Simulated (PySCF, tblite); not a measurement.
# CrO₃: changes of charge

What do calculations give for the changes of charge of CrO₃ (`[O]=[Cr](=[O])=[O]`)?

Computed with tblite 0.8.0 and PySCF 2.14.0 and routines of our own; the level stands in each step. Atoms count from 0.

## 1. The system as given

4 atoms, charge 0, multiplicity 1; geometry from: start built from the parent or by distance geometry.

## 2. Optimising the geometry with GFN2-xTB

What the job is given:

```
{"job": {"kind": "relax", "xc": "GFN2-xTB", "basis": "xTB"}, "charge": 0, "multiplicity": 1}
Cr     0.013200    -0.003500     0.333000
O      1.481300    -0.018500    -0.122400
O     -0.704400     1.295900    -0.125500
O     -0.769600    -1.264400    -0.130900
```

Started as:

```
$ OMP_NUM_THREADS=1 python redox_run.py task.json out
```

One launch serves the whole session: the jobs run in the order shown.

Log:

```text
step      E/eV     max force
  0    -383.82523    0.899
  1    -383.83433    0.261
  2    -383.83575    0.108
  3    -383.83628    0.111
  4    -383.83688    0.099
  5    -383.83709    0.045
  6    -383.83712    0.014
  7    -383.83713    0.009
```

Step by step:

| step | energy from step 0 (eV) | largest force (eV/Å) |
| --- | --- | --- |
| 0 | 0.0000 | 0.8993 |
| 1 | -0.0091 | 0.2613 |
| 2 | -0.0105 | 0.1077 |
| 3 | -0.0111 | 0.1114 |
| 4 | -0.0117 | 0.0986 |
| 5 | -0.0119 | 0.0453 |
| 6 | -0.0119 | 0.0140 |
| 7 | -0.0119 | 0.0092 |

Close pairs (by a distance rule), those that changed most:

| bond | before (Å) | after (Å) | change (Å) |
| --- | --- | --- | --- |
| Cr0–O1 | 1.537 | 1.558 | +0.021 |
| Cr0–O2 | 1.554 | 1.558 | +0.004 |
| Cr0–O3 | 1.555 | 1.558 | +0.003 |

The end geometry stands in the next job.

## 3. Infrared spectrum with GFN2-xTB

What the job is given:

```
{"job": {"kind": "ir", "xc": "GFN2-xTB", "basis": "xTB"}, "charge": 0, "multiplicity": 1}
Cr     0.004751     0.000966     0.326302
O      1.496768    -0.026885    -0.121880
O     -0.713530     1.308953    -0.121570
O     -0.767511    -1.273488    -0.128560
```

Log:

```text
mode    cm-1     km/mol
  1     318.4    102.65
  2     329.7     27.37
  3     330.2     27.28
  4     858.1      7.40
  5     957.2     21.87
  6     957.4     21.87
ZPE 22.435  H(298)-E 35.806  G(298)-E -46.673 kJ/mol  S 276.63 J/(mol K)
```

The strongest bands and the atoms that carry them (share of the mass-weighted mode):

| cm⁻¹ | km/mol | atoms |
| --- | --- | --- |
| 318 | 102.7 | Cr0 42 %, O3 20 %, O1 20 %, O2 19 % |
| 330 | 27.4 | O3 44 %, O1 33 %, Cr0 15 % |
| 330 | 27.3 | O2 48 %, O1 24 %, Cr0 15 %, O3 13 % |
| 858 | 7.4 | O1 31 %, O3 31 %, O2 31 % |
| 957 | 21.9 | O1 42 %, Cr0 29 %, O2 27 % |
| 957 | 21.9 | O3 45 %, Cr0 29 %, O2 20 % |

## 4. Optimising the geometry at PBE0-D3(BJ)/def2-SVP

What the job is given:

```
{"job": {"xc": "PBE0", "basis": "def2-SVP", "d3": "d3bj", "grid": 1, "kind": "geom"}, "charge": 0, "multiplicity": 1}
Cr     0.004751     0.000966     0.326302
O      1.496768    -0.026885    -0.121880
O     -0.713530     1.308953    -0.121570
O     -0.767511    -1.273488    -0.128560
```

Log:

```text
step   0  E = -1269.32460554  max force = 0.014424
step   1  E = -1269.32495580  max force = 0.009121
step   2  E = -1269.32510941  max force = 0.001118
step   3  E = -1269.32511198  max force = 0.000338
optimisation converged
```

Wall time 7.6 s (1 thread of Arm Neoverse V1, shared host).

Along the way:

| step | energy from step 0 (eV) | largest force component (eV/Å) |
| --- | --- | --- |
| 0 | 0.0000 | 0.7417 |
| 1 | -0.0095 | 0.4690 |
| 2 | -0.0137 | 0.0575 |
| 3 | -0.0138 | 0.0174 |

Close pairs (by a distance rule), those that changed most:

| bond | before (Å) | after (Å) | change (Å) |
| --- | --- | --- | --- |
| Cr0–O1 | 1.558 | 1.552 | -0.006 |
| Cr0–O3 | 1.558 | 1.552 | -0.006 |
| Cr0–O2 | 1.558 | 1.552 | -0.006 |

The next job starts from the end point, and lists it.

| at the end point | value |
| --- | --- |
| point group (found at 0.08 Å tolerance) | C3v |
| rotational constants (GHz, main isotopes) | 8.728, 8.721, 4.667 |
| dipole moment (D) | 3.12 |

## 5. Single point (CrO₃): B3LYP-D3(BJ)/ma-def2-SVP

Geometry: PBE0-D3(BJ)/def2-SVP.

What the job is given:

```
{"job": {"kind": "sp", "xc": "B3LYP", "basis": "ma-def2-SVP", "d3": "d3bj", "grid": 2}, "charge": 0, "multiplicity": 1}
Cr    -0.029501     0.037233     0.276278
O     -1.385798    -0.538345    -0.210953
O      1.159100    -0.951677     0.143658
O      0.276463     1.462759    -0.255380
```

Log:

```text
coarse grid: 22992 points
cycle   1  E = -1269.5178729354  dE =  4.070e-01  |g| = 1.379e+00  |ddm| = 3.422e+00
cycle   2  E = -1260.2463794604  dE =  9.271e+00  |g| = 6.759e+00  |ddm| = 5.081e+00
cycle   3  E = -1269.7176634542  dE = -9.471e+00  |g| = 7.533e-01  |ddm| = 5.064e+00
cycle   4  E = -1269.8240836063  dE = -1.064e-01  |g| = 1.588e-01  |ddm| = 7.290e-01
cycle   5  E = -1269.8293305568  dE = -5.247e-03  |g| = 2.071e-02  |ddm| = 1.990e-01
cycle   6  E = -1269.8292995942  dE =  3.096e-05  |g| = 2.339e-02  |ddm| = 2.605e-02
cycle   7  E = -1269.8293740829  dE = -7.449e-05  |g| = 1.294e-02  |ddm| = 1.682e-02
cycle   8  E = -1269.8293969534  dE = -2.287e-05  |g| = 5.642e-03  |ddm| = 6.355e-03
cycle   9  E = -1269.8294016974  dE = -4.744e-06  |g| = 1.273e-03  |ddm| = 2.641e-03
final grid: 46880 points
cycle  10  E = -1269.8294577001  dE =  9.986e-06  |g| = 8.141e-03  |ddm| = 4.751e-03
cycle  11  E = -1269.8290440611  dE =  4.136e-04  |g| = 5.246e-02  |ddm| = 3.053e-02
cycle  12  E = -1269.8294677522  dE = -4.237e-04  |g| = 1.058e-03  |ddm| = 2.635e-02
cycle  13  E = -1269.8294679780  dE = -2.258e-07  |g| = 7.839e-05  |ddm| = 7.008e-04
cycle  14  E = -1269.8294679791  dE = -1.050e-09  |g| = 1.763e-05  |ddm| = 5.669e-05
converged SCF energy = -1269.8294679791
```

It took 3.4 s on 1 thread of Arm Neoverse V1, shared host.

Orbitals, density, ELF and potential are computed afterwards from the orbital file.

Frontier orbitals at B3LYP/ma-def2-SVP, with the share of their density that lies nearest to each atom:

| orbital | energy (eV) | lies on |
| --- | --- | --- |
| HOMO | -9.26 | O1, O2, O3 about 33 % each |
| LUMO | -5.73 | Cr0 74 %; O1, O2, O3 about 9 % each |

ELF in a plane through or near 3 of the atoms.

Ten even steps from '0' (0.00) to '9' (0.88):
```
0000000000000000000000000000
0000000000000000000000000000
0000000000000000000000000000
0000000000000000010000000000
0000000000000012444320000000
0000012344320036888653100000
0000135788862159999975310000
0000247999983138754996410000
0001368947583444878996410000
0001358998855885268864200000
0000257999725885123432000000
0000124554212443211000000000
0000000000125888874100000000
0000000000379996996310000000
0000000001479989986310000000
0000000000246888754200000000
0000000000023444321000000000
0000000000000011000000000000
0000000000000000000000000000
0000000000000000000000000000
```
The map spans 8.0 Å across and 8.2 Å up, centred on the molecule. Atoms in the plane (x, y in Å): O1 (-1.4, 0.5), O2 (1.2, 1.0), O3 (0.2, -1.5).

On the surface of density 0.002 e/bohr³ the electrostatic potential runs from -0.88 V near O2 to 7.82 V near Cr0.

## 6. Single point (CrO3+ (doublet)): B3LYP-D3(BJ)/ma-def2-SVP

Geometry: PBE0-D3(BJ)/def2-SVP, that of another charge or spin state.

What the job is given:

```
{"job": {"kind": "sp", "xc": "B3LYP", "basis": "ma-def2-SVP", "d3": "d3bj", "grid": 2}, "charge": 1, "multiplicity": 2}
Cr    -0.029501     0.037233     0.276278
O     -1.385798    -0.538345    -0.210953
O      1.159100    -0.951677     0.143658
O      0.276463     1.462759    -0.255380
```

Log:

```text
final grid: 46880 points
cycle   1  E = -1269.3889524916  dE =  1.870e-08  |g| = 2.272e-04  |ddm| = 1.822e-04
cycle   2  E = -1269.3889518037  dE =  6.879e-07  |g| = 1.346e-03  |ddm| = 1.009e-03
cycle   3  E = -1269.3889525133  dE = -7.096e-07  |g| = 5.242e-05  |ddm| = 8.291e-04
cycle   4  E = -1269.3889525141  dE = -8.295e-10  |g| = 2.734e-05  |ddm| = 2.799e-05
converged SCF energy = -1269.3889525141
```

It took 45 s on 1 thread of Arm Neoverse V1, shared host.

## 7. Geometry optimisation with GFN2-xTB

This step treats CrO₃+ (doublet).

What the job is given:

```
{"job": {"kind": "relax", "xc": "GFN2-xTB", "basis": "xTB"}, "charge": 1, "multiplicity": 2}
Cr    -0.013300     0.031100     0.271000
O     -1.396500    -0.529700    -0.234000
O      1.176500    -0.959300     0.146800
O      0.274000     1.477400    -0.276000
```

Log:

```text
step      E/eV     max force
  0    -366.11854    1.173
  1    -366.14983    0.828
  2    -366.19622    0.830
  3    -366.21586    0.390
  4    -366.21783    0.064
  5    -366.21794    0.026
  6    -366.21797    0.030
  7    -366.21807    0.053
  8    -366.21816    0.049
  9    -366.21821    0.022
 10    -366.21822    0.004
```

Relaxation path:

| step | energy from step 0 (eV) | largest force (eV/Å) |
| --- | --- | --- |
| 0 | 0.0000 | 1.1733 |
| 1 | -0.0313 | 0.8284 |
| 2 | -0.0777 | 0.8297 |
| 3 | -0.0973 | 0.3901 |
| 4 | -0.0993 | 0.0637 |
| 5 | -0.0994 | 0.0256 |
| 6 | -0.0994 | 0.0300 |
| 7 | -0.0995 | 0.0530 |
| 8 | -0.0996 | 0.0489 |
| 9 | -0.0997 | 0.0217 |
| 10 | -0.0997 | 0.0037 |

Distances of close pairs at the start and the end, largest changes first:

| bond | before (Å) | after (Å) | change (Å) |
| --- | --- | --- | --- |
| Cr0–O1 | 1.576 | 1.560 | -0.016 |
| Cr0–O3 | 1.573 | 1.560 | -0.013 |
| Cr0–O2 | 1.553 | 1.560 | +0.007 |

The end geometry stands in the next job.

## 8. Harmonic vibrations with GFN2-xTB

What the job is given:

```
{"job": {"kind": "ir", "xc": "GFN2-xTB", "basis": "xTB"}, "charge": 1, "multiplicity": 2}
Cr    -0.037805     0.052822     0.359300
O     -1.346657    -0.529801    -0.257691
O      1.143176    -0.933880     0.105206
O      0.282018     1.430375    -0.298920
```

Log:

```text
mode    cm-1     km/mol
  1     205.5     13.34
  2     205.7     13.45
  3     325.9     65.35
  4     840.8      7.77
  5     917.2     10.55
  6     917.5     10.52
ZPE 20.412  H(298)-E 34.689  G(298)-E -51.547 kJ/mol  S 289.24 J/(mol K)
```

Which atoms move in the most intense modes:

| cm⁻¹ | km/mol | atoms |
| --- | --- | --- |
| 206 | 13.3 | O2 47 %, O1 26 %, Cr0 14 %, O3 13 % |
| 206 | 13.4 | O3 44 %, O1 31 %, Cr0 14 %, O2 10 % |
| 326 | 65.3 | Cr0 40 %, O3 20 %, O2 20 %, O1 20 % |
| 841 | 7.8 | O3 31 %, O1 31 %, O2 31 % |
| 917 | 10.6 | O1 39 %, O3 32 %, Cr0 28 % |
| 918 | 10.5 | O2 48 %, Cr0 28 %, O3 15 % |

## 9. Relaxing the molecule at PBE0-D3(BJ)/def2-SVP

This step treats CrO₃+ (doublet).

What the job is given:

```
{"job": {"xc": "PBE0", "basis": "def2-SVP", "d3": "d3bj", "grid": 1, "kind": "geom"}, "charge": 1, "multiplicity": 2}
Cr    -0.037805     0.052822     0.359300
O     -1.346657    -0.529801    -0.257691
O      1.143176    -0.933880     0.105206
O      0.282018     1.430375    -0.298920
```

Log:

```text
step   0  E = -1268.89810360  max force = 0.021696
step   1  E = -1268.90023606  max force = 0.018107
step   2  E = -1268.90209389  max force = 0.032778
step   3  E = -1268.88210973  max force = 0.098223
step   4  E = -1268.89914715  max force = 0.044128
step   5  E = -1268.90260868  max force = 0.017471
step   6  E = -1268.90397653  max force = 0.004839
step   7  E = -1268.90400021  max force = 0.005388
step   8  E = -1268.90406807  max force = 0.001441
step   9  E = -1268.90406704  max force = 0.001082
step  10  E = -1268.90407324  max force = 0.000840
step  11  E = -1268.90407390  max force = 0.000330
optimisation converged
```

Wall time 61 s (1 thread of Arm Neoverse V1, shared host).

Relaxation path: (the energy doesn't fall at every step)

| step | energy from step 0 (eV) | largest force component (eV/Å) |
| --- | --- | --- |
| 0 | 0.0000 | 1.1157 |
| 1 | -0.0580 | 0.9311 |
| 2 | -0.1086 | 1.6855 |
| 3 | 0.4352 | 5.0508 |
| 4 | -0.0284 | 2.2692 |
| 5 | -0.1226 | 0.8984 |
| 6 | -0.1598 | 0.2488 |
| 7 | -0.1605 | 0.2771 |
| 8 | -0.1623 | 0.0741 |
| 9 | -0.1623 | 0.0556 |
| 10 | -0.1624 | 0.0432 |
| 11 | -0.1625 | 0.0170 |

Distances of close pairs at the start and the end, largest changes first:

| bond | before (Å) | after (Å) | change (Å) |
| --- | --- | --- | --- |
| Cr0–O1 | 1.560 | 1.618 | +0.058 |
| Cr0–O3 | 1.560 | 1.515 | -0.045 |
| Cr0–O2 | 1.560 | 1.582 | +0.023 |

The end geometry stands in the next job.

| at the end point | value |
| --- | --- |
| point group (found at 0.08 Å tolerance) | Cs |
| rotational constants (GHz, main isotopes) | 8.826, 8.171, 5.016 |
| ⟨S²⟩ | 0.973 |

(Part 1 of 2 ends here.)
